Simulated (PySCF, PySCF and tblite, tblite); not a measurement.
# C5H8F2S: a path driven as ring inversion, and NMR exchange, part 2 of 3

PySCF and tblite. Atoms count from 0. The steps go on from the part before.

## 13. Shieldings, saddle of leg 1: B3LYP/pcSseg-1

Job settings and geometry (Å):

```
{"job": {"kind": "nmr", "xc": "B3LYP", "basis": "pcSseg-1", "pop": false}, "charge": 0, "multiplicity": 1}
F     -1.964428     0.646268     0.886483
C     -1.344089     0.103085    -0.208916
F     -2.298614     0.161888    -1.189212
C     -0.179084     0.999788    -0.592969
C      0.932004     0.879095     0.444972
C      1.733775    -0.384198     0.216138
S      0.710405    -1.908096     0.181910
C     -1.038625    -1.362285     0.083273
H     -0.561181     2.020751    -0.643956
H      0.176313     0.708992    -1.583106
H      1.606542     1.733701     0.366953
H      0.496739     0.883600     1.446772
H      2.252086    -0.339323    -0.742885
H      2.464524    -0.541984     1.008384
H     -1.506019    -1.629842     1.032465
H     -1.480347    -1.971440    -0.706306
```

Log:

```text
coarse grid: 14192 points
cycle   1  E = -793.0193400241  dE =  9.737e-01  |g| = 7.692e-01  |ddm| = 3.579e+00
cycle   2  E = -792.9107539160  dE =  1.086e-01  |g| = 1.167e+00  |ddm| = 1.183e+00
cycle   3  E = -793.1217847314  dE = -2.110e-01  |g| = 8.941e-02  |ddm| = 6.916e-01
cycle   4  E = -793.1232250694  dE = -1.440e-03  |g| = 4.221e-02  |ddm| = 1.046e-01
cycle   5  E = -793.1236141482  dE = -3.891e-04  |g| = 8.155e-03  |ddm| = 4.027e-02
cycle   6  E = -793.1236298145  dE = -1.567e-05  |g| = 2.336e-03  |ddm| = 1.309e-02
cycle   7  E = -793.1236309220  dE = -1.108e-06  |g| = 5.952e-04  |ddm| = 3.036e-03
final grid: 133976 points
cycle   8  E = -793.1940619105  dE = -4.458e-05  |g| = 7.859e-03  |ddm| = 2.716e-02
cycle   9  E = -793.1940476569  dE =  1.425e-05  |g| = 1.188e-02  |ddm| = 1.376e-02
cycle  10  E = -793.1940742451  dE = -2.659e-05  |g| = 8.079e-04  |ddm| = 8.389e-03
cycle  11  E = -793.1940743624  dE = -1.174e-07  |g| = 2.386e-04  |ddm| = 9.839e-04
cycle  12  E = -793.1940743735  dE = -1.108e-08  |g| = 6.781e-05  |ddm| = 2.296e-04
cycle  13  E = -793.1940743745  dE = -9.995e-10  |g| = 2.006e-05  |ddm| = 8.893e-05
converged SCF energy = -793.1940743745

GIAO shielding tensors (ppm)
atom      isotropic    diamagn.    paramagn.     s11        s22        s33       span
  0 F      268.714     475.590    -206.876    185.082    265.957    355.103    170.021
  1 C       51.832     241.153    -189.321     35.471     46.249     73.777     38.306
  2 F      257.374     473.332    -215.958    148.942    296.457    326.724    177.783
  3 C      142.262     249.678    -107.416    132.109    142.663    152.014     19.905
  4 C      157.354     247.358     -90.004    151.659    157.577    162.827     11.168
  5 C      147.993     248.065    -100.072    134.522    153.634    155.822     21.299
  6 S      548.665    1054.672    -506.007    361.717    580.865    703.413    341.696
  7 C      143.388     249.414    -106.026    125.608    136.350    168.207     42.599
  8 H       29.521      29.775      -0.255     25.535     28.355     34.672      9.137
  9 H       30.259      31.205      -0.946     27.183     28.803     34.791      7.608
 10 H       29.849      29.324       0.525     24.376     27.809     37.361     12.985
 11 H       30.038      30.913      -0.875     26.294     29.032     34.788      8.494
 12 H       28.912      30.043      -1.130     23.504     27.524     35.708     12.204
 13 H       28.972      29.050      -0.078     23.509     27.145     36.262     12.753
 14 H       28.231      29.311      -1.080     22.758     28.219     33.715     10.957
 15 H       28.464      29.162      -0.698     22.754     28.565     34.073     11.319
```

Run time: 26 s. Hardware: 1 thread of INTEL XEON PLATINUM 8581C at 2.10GHz, shared host; peak memory 0.86 GiB.

Key values: HOMO -6.28 eV, LUMO 0.65 eV; dipole 2.13 D.

Orbitals, density, ELF and potential are computed afterwards from the orbital file.

Frontier orbitals at B3LYP/pcSseg-1, with the share of their density that lies nearest to each atom:

| orbital | energy (eV) | lies on |
| --- | --- | --- |
| HOMO | -6.28 | S6 78 % |
| LUMO | 0.65 | H12, H13 about 13 % each; S6 12 %; H10 10 % |

ELF in a plane through or near 6 of the atoms.

Ten even steps from ' ' (0.00) to '@' (1.00):
```
                                                        
                                                        
                    ..==++++==::..                      
                  ..--##%%%%##++::                      
                  ..==%%%%####**--                      
          ..::..  ..====..**::++--..::----..            
        ..**####**==****::==..%%##++##%%##++::          
        ..**%%%%##--++@@##++**%%**::--%%%%++::          
          --++##--@@..**++::--**++::--++==..            
            ..--==##%%**::    ==##@@%%::                
              ..--####**++====##++..::==--====..        
          ..==##%%**++%%@@----@@%%--++######**--..      
          **@@@@@@%%++**##..::**##----**####**::        
          ++@@@@@@**::::++@@@@##--    --++++==..        
            ::++--    --%%@@@@@@%%      ....            
                      --%%@@@@@@@@..                    
                        ::####++::                      
                                                        
                                                        
                                                        
```
The map spans 9.9 Å across and 9.6 Å up, centred on the molecule. Atoms in the plane (x, y in Å): C1 (1.3, -0.4), C3 (0.0, -1.1), C5 (-1.6, 0.8), S6 (-0.2, 2.0), C7 (1.3, 1.1), H8 (0.1, -2.2).

On the surface of density 0.002 e/bohr³ the electrostatic potential runs from -0.91 V near S6 to 0.96 V near H10.

## 14. Single-point energy, minimum 1: B3LYP/pcSseg-1

Job settings and geometry (Å):

```
{"job": {"kind": "sp", "xc": "B3LYP", "basis": "pcSseg-1", "pop": false}, "charge": 0, "multiplicity": 1}
F     -2.162491     0.643490     0.681919
C     -1.371560     0.104491    -0.301495
F     -2.189010     0.036058    -1.390710
C     -0.204505     1.043085    -0.586814
C      0.901354     0.836288     0.445749
C      1.676320    -0.456193     0.199863
S      0.647724    -1.761907    -0.571729
C     -0.952870    -1.296851     0.136664
H     -0.580670     2.066519    -0.557899
H      0.162299     0.834001    -1.593127
H      1.598376     1.674563     0.406499
H      0.453636     0.827377     1.441959
H      2.489135    -0.299303    -0.507989
H      2.089491    -0.853731     1.126876
H     -0.892107    -1.336335     1.224571
H     -1.680483    -2.028554    -0.211474
```

Log:

```text
coarse grid: 14192 points
cycle   1  E = -793.0248946024  dE =  9.880e-01  |g| = 7.618e-01  |ddm| = 3.612e+00
cycle   2  E = -792.9229541710  dE =  1.019e-01  |g| = 1.144e+00  |ddm| = 1.155e+00
cycle   3  E = -793.1251086419  dE = -2.022e-01  |g| = 8.792e-02  |ddm| = 6.707e-01
cycle   4  E = -793.1264736773  dE = -1.365e-03  |g| = 4.227e-02  |ddm| = 1.057e-01
cycle   5  E = -793.1268647051  dE = -3.910e-04  |g| = 8.059e-03  |ddm| = 4.139e-02
cycle   6  E = -793.1268798105  dE = -1.511e-05  |g| = 2.484e-03  |ddm| = 1.377e-02
cycle   7  E = -793.1268810987  dE = -1.288e-06  |g| = 6.052e-04  |ddm| = 3.425e-03
final grid: 133976 points
cycle   8  E = -793.1986391720  dE = -4.663e-05  |g| = 8.222e-03  |ddm| = 3.005e-02
cycle   9  E = -793.1986232143  dE =  1.596e-05  |g| = 1.258e-02  |ddm| = 1.426e-02
cycle  10  E = -793.1986524631  dE = -2.925e-05  |g| = 8.211e-04  |ddm| = 8.808e-03
cycle  11  E = -793.1986525915  dE = -1.284e-07  |g| = 2.382e-04  |ddm| = 1.127e-03
cycle  12  E = -793.1986526028  dE = -1.131e-08  |g| = 6.735e-05  |ddm| = 2.492e-04
cycle  13  E = -793.1986526038  dE = -9.913e-10  |g| = 1.814e-05  |ddm| = 8.619e-05
converged SCF energy = -793.1986526038
```

Wall time 9.9 s (1 thread of INTEL XEON PLATINUM 8581C at 2.10GHz, shared host); peak memory 0.64 GiB.

In short: HOMO -6.45 eV, LUMO 0.60 eV; dipole 2.51 D.

Single-point energy, saddle of leg 2: B3LYP/pcSseg-1:

Job settings and geometry (Å):

```
{"job": {"kind": "sp", "xc": "B3LYP", "basis": "pcSseg-1", "pop": false}, "charge": 0, "multiplicity": 1}
F     -1.831166     0.488590     1.053023
C     -1.341440     0.077526    -0.158778
F     -2.411343     0.179476    -1.003277
C     -0.246653     1.030731    -0.617353
C      0.974358     0.958747     0.298882
C      1.589656    -0.446217     0.380396
S      0.759510    -1.644244    -0.711879
C     -0.906746    -1.384977    -0.048858
H     -0.657026     2.041662    -0.615539
H      0.019692     0.763016    -1.641110
H      1.716605     1.666279    -0.071750
H      0.677606     1.279253     1.299430
H      2.631309    -0.449941     0.066407
H      1.529920    -0.849939     1.391409
H     -0.919651    -1.691878     0.998218
H     -1.584630    -2.018083    -0.619222
```

Log:

```text
coarse grid: 14192 points
cycle   1  E = -793.0234340262  dE =  9.908e-01  |g| = 7.635e-01  |ddm| = 3.627e+00
cycle   2  E = -792.9202768491  dE =  1.032e-01  |g| = 1.147e+00  |ddm| = 1.158e+00
cycle   3  E = -793.1240340462  dE = -2.038e-01  |g| = 8.742e-02  |ddm| = 6.773e-01
cycle   4  E = -793.1253691696  dE = -1.335e-03  |g| = 4.274e-02  |ddm| = 1.042e-01
cycle   5  E = -793.1257701223  dE = -4.010e-04  |g| = 7.901e-03  |ddm| = 4.170e-02
cycle   6  E = -793.1257844860  dE = -1.436e-05  |g| = 2.471e-03  |ddm| = 1.365e-02
cycle   7  E = -793.1257857611  dE = -1.275e-06  |g| = 6.249e-04  |ddm| = 3.494e-03
final grid: 133976 points
cycle   8  E = -793.1965218549  dE = -4.390e-05  |g| = 7.618e-03  |ddm| = 2.996e-02
cycle   9  E = -793.1965082016  dE =  1.365e-05  |g| = 1.158e-02  |ddm| = 1.365e-02
cycle  10  E = -793.1965335035  dE = -2.530e-05  |g| = 8.144e-04  |ddm| = 8.357e-03
cycle  11  E = -793.1965336285  dE = -1.249e-07  |g| = 2.287e-04  |ddm| = 1.128e-03
cycle  12  E = -793.1965336388  dE = -1.031e-08  |g| = 6.724e-05  |ddm| = 2.553e-04
cycle  13  E = -793.1965336397  dE = -9.748e-10  |g| = 1.810e-05  |ddm| = 8.510e-05
converged SCF energy = -793.1965336397
```

It took 9.8 s on 1 thread of INTEL XEON PLATINUM 8581C at 2.10GHz, shared host; peak memory 0.65 GiB.

Key values: HOMO -6.48 eV, LUMO 0.57 eV; dipole 2.02 D.

## 15. Single-point energy, minimum 2: B3LYP/pcSseg-1

Job settings and geometry (Å):

```
{"job": {"kind": "sp", "xc": "B3LYP", "basis": "pcSseg-1", "pop": false}, "charge": 0, "multiplicity": 1}
F     -1.425862     0.270582     1.320406
C     -1.267429     0.023910    -0.016042
F     -2.513795     0.233292    -0.541820
C     -0.289219     1.023813    -0.617272
C      1.047856     1.024636     0.132753
C      1.474213    -0.379762     0.557567
S      0.883097    -1.629749    -0.624341
C     -0.881953    -1.439012    -0.227706
H     -0.743926     2.014551    -0.582858
H     -0.144205     0.744050    -1.661999
H      1.803390     1.463947    -0.519040
H      0.966849     1.644774     1.027265
H      2.556951    -0.475606     0.595707
H      1.059586    -0.647022     1.529884
H     -1.112569    -2.014919     0.670299
H     -1.442557    -1.842839    -1.069478
```

Log:

```text
coarse grid: 14192 points
cycle   1  E = -793.0242082235  dE =  9.941e-01  |g| = 7.639e-01  |ddm| = 3.622e+00
cycle   2  E = -792.9197204415  dE =  1.045e-01  |g| = 1.150e+00  |ddm| = 1.155e+00
cycle   3  E = -793.1251309554  dE = -2.054e-01  |g| = 8.754e-02  |ddm| = 6.804e-01
cycle   4  E = -793.1264606749  dE = -1.330e-03  |g| = 4.290e-02  |ddm| = 1.033e-01
cycle   5  E = -793.1268628760  dE = -4.022e-04  |g| = 7.793e-03  |ddm| = 4.161e-02
cycle   6  E = -793.1268767946  dE = -1.392e-05  |g| = 2.403e-03  |ddm| = 1.337e-02
cycle   7  E = -793.1268779920  dE = -1.197e-06  |g| = 6.206e-04  |ddm| = 3.340e-03
final grid: 133976 points
cycle   8  E = -793.1979154773  dE = -4.806e-05  |g| = 8.291e-03  |ddm| = 3.129e-02
cycle   9  E = -793.1978998702  dE =  1.561e-05  |g| = 1.266e-02  |ddm| = 1.449e-02
cycle  10  E = -793.1979284164  dE = -2.855e-05  |g| = 8.080e-04  |ddm| = 8.775e-03
cycle  11  E = -793.1979285416  dE = -1.252e-07  |g| = 2.471e-04  |ddm| = 1.137e-03
cycle  12  E = -793.1979285542  dE = -1.261e-08  |g| = 6.349e-05  |ddm| = 2.589e-04
cycle  13  E = -793.1979285551  dE = -8.854e-10  |g| = 1.693e-05  |ddm| = 8.822e-05
converged SCF energy = -793.1979285551
```

Run time: 9.7 s. Hardware: 1 thread of INTEL XEON PLATINUM 8581C at 2.10GHz, shared host; peak memory 0.65 GiB.

Key values: HOMO -6.46 eV, LUMO 0.54 eV; dipole 1.52 D.

**Single-point energy, saddle of leg 3: B3LYP/pcSseg-1**

Job settings and geometry (Å):

```
{"job": {"kind": "sp", "xc": "B3LYP", "basis": "pcSseg-1", "pop": false}, "charge": 0, "multiplicity": 1}
F     -2.584812     0.162164     0.077070
C     -1.308920    -0.025069    -0.384103
F     -1.425583     0.122753    -1.742061
C     -0.420676     1.088723     0.144489
C      1.025227     0.844784    -0.275072
C      1.666173    -0.192737     0.621442
S      0.743258    -1.778399     0.683386
C     -0.892118    -1.461710    -0.086464
H     -0.512211     1.123882     1.231507
H     -0.798205     2.025492    -0.268849
H      1.052937     0.523061    -1.318569
H      1.596288     1.771421    -0.192752
H      2.667174    -0.452761     0.279412
H      1.724018     0.172589     1.647938
H     -1.618102    -1.896378     0.601866
H     -0.914448    -2.027817    -1.019240
```

Log:

```text
coarse grid: 14192 points
cycle   1  E = -793.0194659962  dE =  9.742e-01  |g| = 7.692e-01  |ddm| = 3.580e+00
cycle   2  E = -792.9108014270  dE =  1.087e-01  |g| = 1.167e+00  |ddm| = 1.182e+00
cycle   3  E = -793.1219027151  dE = -2.111e-01  |g| = 8.934e-02  |ddm| = 6.910e-01
cycle   4  E = -793.1233400230  dE = -1.437e-03  |g| = 4.223e-02  |ddm| = 1.045e-01
cycle   5  E = -793.1237295395  dE = -3.895e-04  |g| = 8.155e-03  |ddm| = 4.028e-02
cycle   6  E = -793.1237452069  dE = -1.567e-05  |g| = 2.338e-03  |ddm| = 1.310e-02
cycle   7  E = -793.1237463170  dE = -1.110e-06  |g| = 5.952e-04  |ddm| = 3.040e-03
final grid: 133976 points
cycle   8  E = -793.1940538439  dE = -4.611e-05  |g| = 7.676e-03  |ddm| = 2.804e-02
cycle   9  E = -793.1940401107  dE =  1.373e-05  |g| = 1.166e-02  |ddm| = 1.324e-02
cycle  10  E = -793.1940653843  dE = -2.527e-05  |g| = 7.465e-04  |ddm| = 8.164e-03
cycle  11  E = -793.1940654836  dE = -9.930e-08  |g| = 2.403e-04  |ddm| = 9.332e-04
cycle  12  E = -793.1940654950  dE = -1.149e-08  |g| = 6.509e-05  |ddm| = 2.279e-04
cycle  13  E = -793.1940654960  dE = -9.245e-10  |g| = 1.957e-05  |ddm| = 8.750e-05
converged SCF energy = -793.1940654960
```

Wall time 9.8 s (1 thread of INTEL XEON PLATINUM 8581C at 2.10GHz, shared host); peak memory 0.65 GiB.

In short: HOMO -6.28 eV, LUMO 0.65 eV; dipole 2.14 D.

## 16. The path in numbers

Job settings and geometry (Å):

```
{"job": {"smiles": "FC1(F)CCCSC1", "charge": 0, "mult": 1, "motion": "ring", "what": "6-membered ring", "atoms": [1, 3, 4, 5, 6, 7], "ring": [1, 3, 4, 5, 6, 7], "study": "path", "level": {"kind": "nmr", "xc": "B3LYP", "basis": "pcSseg-1"}, "fields": [60, 90, 200], "first": 3, "seed": 740, "kind": "path"}, "charge": 0, "multiplicity": 1}
F     -1.828832     0.487977     1.121248
C     -1.342985     0.087386    -0.086153
F     -2.411512     0.204676    -0.941367
C     -0.241937     1.035027    -0.547952
C      0.996093     0.943488     0.341363
C      1.604905    -0.448215     0.309271
S      0.474729    -1.661406     1.062660
C     -0.942829    -1.379966    -0.035322
H     -0.648004     2.048192    -0.529034
H      0.004148     0.781495    -1.581320
H      1.734851     1.670368    -0.002615
H      0.723024     1.193157     1.368729
H      1.822254    -0.769687    -0.710640
H      2.516110    -0.494499     0.902708
H     -1.769158    -1.970012     0.360130
H     -0.698454    -1.719038    -1.043116
```

Log:

```text
stationary points (kcal/mol above the start)
  n  kind          group   xTB      DFT    lowest mode
  0  minimum      C1       0.00     0.00     107.2
  1  saddle       C1       5.75     8.00    -128.7
  2  intermediate C1       2.50     4.71      59.9
  3  saddle       C1       3.01     6.08     -55.5
  4  intermediate C1       2.50     5.07      71.6
  5  saddle       C1       5.75     8.01    -128.5
  6  minimum      C1       0.00     0.00     107.2

GFN2-xTB energies: T/K, barrier G, reaction G (kcal/mol), k forward, k back (1/s)
 150.00     5.64    -0.00   1.88e+04   1.88e+04
 200.00     5.71    -0.00   2.38e+06   2.38e+06
 250.00     5.81    -0.00   4.34e+07   4.34e+07
 298.15     5.92    -0.00   2.82e+08   2.82e+08
 350.00     6.06    -0.00   1.19e+09   1.18e+09
 400.00     6.21    -0.00   3.31e+09   3.31e+09
 500.00     6.55    -0.00   1.38e+10   1.38e+10

B3LYP/pcSseg-1 + D3(BJ) energies: T/K, barrier G, reaction G (kcal/mol), k forward, k back (1/s)
 150.00     7.89    -0.00         10         10
 200.00     7.96    -0.00    8.3e+03   8.29e+03
 250.00     8.06    -0.00   4.66e+05   4.65e+05
 298.15     8.17    -0.00   6.23e+06   6.23e+06
 350.00     8.31    -0.00   4.56e+07   4.55e+07
 400.00     8.46    -0.00   1.89e+08   1.89e+08
 500.00     8.80    -0.00   1.37e+09   1.37e+09
```

Barriers by level (kcal/mol; entropies in cal/(mol K)). 

| level | ΔE‡ | with zero-point | ΔH‡ | ΔS‡ | ΔG‡ (298 K) | ΔE of reaction | k at 298 K (1/s) | effective ΔG‡ |
| --- | --- | --- | --- | --- | --- | --- | --- | --- |
| GFN2-xTB | 5.76 | 5.61 | 5.25 | -2.3 | 5.92 | 0.00 | 2.8e+08 | 5.92 |
| B3LYP/pcSseg-1 + D3(BJ) | 8.01 | 7.86 | 7.50 | -2.3 | 8.17 | 0.00 | 6.2e+06 | 8.18 |

Sites that the driver pairs across this motion, and where their lines would merge (no couplings; faster rotations or exchange between molecules can average them sooner):

| nucleus | sites: shielding (ppm) | proton frequency (MHz) | spread (Hz) | coalescence (K) | lines at 298 K |
| --- | --- | --- | --- | --- | --- |
| 19F | F0: 294.8; F2: 274.1 | 60 | 1169 | 189 | 1 |
| 19F | F0: 294.8; F2: 274.1 | 90 | 1753 | 193 | 1 |
| 19F | F0: 294.8; F2: 274.1 | 200 | 3895 | 200 | 1 |
| 1H | H8: 29.53; H9: 30.32 | 60 | 47 | 164 | 1 |
| 1H | H8: 29.53; H9: 30.32 | 90 | 70 | 167 | 1 |
| 1H | H8: 29.53; H9: 30.32 | 200 | 156 | 173 | 1 |
| 1H | H10: 29.81; H11: 29.72 | 60 | 6 | 151 | 1 |
| 1H | H10: 29.81; H11: 29.72 | 90 | 8 | 153 | 1 |
| 1H | H10: 29.81; H11: 29.72 | 200 | 18 | 158 | 1 |
| 1H | H12: 29.37; H13: 29.45 | 60 | 5 | 150 | 1 |
| 1H | H12: 29.37; H13: 29.45 | 90 | 7 | 152 | 1 |
| 1H | H12: 29.37; H13: 29.45 | 200 | 15 | 157 | 1 |

## 17. Shieldings, start: B3LYP/pcSseg-1 in dichloromethane

Job settings and geometry (Å):

```
{"job": {"kind": "nmr", "xc": "B3LYP", "basis": "pcSseg-1", "solvent": "dichloromethane", "pop": false}, "charge": 0, "multiplicity": 1}
F     -1.828832     0.487977     1.121248
C     -1.342985     0.087386    -0.086153
F     -2.411512     0.204676    -0.941367
C     -0.241937     1.035027    -0.547952
C      0.996093     0.943488     0.341363
C      1.604905    -0.448215     0.309271
S      0.474729    -1.661406     1.062660
C     -0.942829    -1.379966    -0.035322
H     -0.648004     2.048192    -0.529034
H      0.004148     0.781495    -1.581320
H      1.734851     1.670368    -0.002615
H      0.723024     1.193157     1.368729
H      1.822254    -0.769687    -0.710640
H      2.516110    -0.494499     0.902708
H     -1.769158    -1.970012     0.360130
H     -0.698454    -1.719038    -1.043116
```

Log:

```text
coarse grid: 14192 points
cycle   1  E = -793.0445996420  dE =  9.813e-01  |g| = 7.541e-01  |ddm| = 3.582e+00
cycle   2  E = -792.9498552283  dE =  9.474e-02  |g| = 1.113e+00  |ddm| = 1.096e+00
cycle   3  E = -793.1422318237  dE = -1.924e-01  |g| = 8.051e-02  |ddm| = 6.410e-01
cycle   4  E = -793.1433268920  dE = -1.095e-03  |g| = 3.991e-02  |ddm| = 9.255e-02
cycle   5  E = -793.1436741467  dE = -3.473e-04  |g| = 7.199e-03  |ddm| = 3.572e-02
cycle   6  E = -793.1436856259  dE = -1.148e-05  |g| = 2.183e-03  |ddm| = 1.007e-02
cycle   7  E = -793.1436865027  dE = -8.768e-07  |g| = 5.437e-04  |ddm| = 2.347e-03
final grid: 133976 points
cycle   8  E = -793.2139169488  dE = -4.584e-05  |g| = 8.021e-03  |ddm| = 2.760e-02
cycle   9  E = -793.2139024137  dE =  1.454e-05  |g| = 1.207e-02  |ddm| = 1.366e-02
cycle  10  E = -793.2139296793  dE = -2.727e-05  |g| = 7.296e-04  |ddm| = 8.310e-03
cycle  11  E = -793.2139297695  dE = -9.017e-08  |g| = 2.372e-04  |ddm| = 7.815e-04
cycle  12  E = -793.2139297806  dE = -1.114e-08  |g| = 6.060e-05  |ddm| = 2.091e-04
cycle  13  E = -793.2139297814  dE = -7.626e-10  |g| = 1.606e-05  |ddm| = 7.457e-05
converged SCF energy = -793.2139297814

GIAO shielding tensors (ppm)
atom      isotropic    diamagn.    paramagn.     s11        s22        s33       span
  0 F      299.996     476.186    -176.190    224.780    305.565    369.641    144.861
  1 C       53.204     242.827    -189.623     33.000     46.005     80.607     47.607
  2 F      279.277     474.137    -194.859    180.471    316.692    340.669    160.198
  3 C      141.550     249.370    -107.820    132.641    138.562    153.448     20.807
  4 C      149.497     247.141     -97.644    136.586    146.600    165.306     28.720
  5 C      145.668     249.009    -103.342    138.680    145.679    152.644     13.964
  6 S      492.954    1055.781    -562.827    372.462    420.357    686.042    313.580
  7 C      140.058     250.933    -110.875    127.289    138.644    154.241     26.951
  8 H       29.470      29.483      -0.013     25.351     28.219     34.840      9.489
  9 H       30.009      31.094      -1.086     26.770     28.527     34.728      7.958
 10 H       29.593      29.110       0.483     24.134     27.501     37.144     13.010
 11 H       29.803      30.384      -0.580     26.845     28.160     34.405      7.560
 12 H       29.116      30.230      -1.114     24.150     27.772     35.425     11.275
 13 H       29.271      28.976       0.295     24.090     27.000     36.722     12.632
 14 H       28.794      28.626       0.168     24.090     27.343     34.949     10.859
 15 H       28.609      30.113      -1.505     23.553     28.119     34.154     10.600
```

It took 22 s on 1 thread of INTEL XEON PLATINUM 8581C at 2.10GHz, shared host; peak memory 0.91 GiB.

This run: HOMO -6.42 eV, LUMO 0.70 eV; dipole 3.43 D.

[end of part 2 of 3]

Hardware for the timed runs behind this: one thread of Intel Xeon Platinum 8581C. The machines were shared with other jobs.
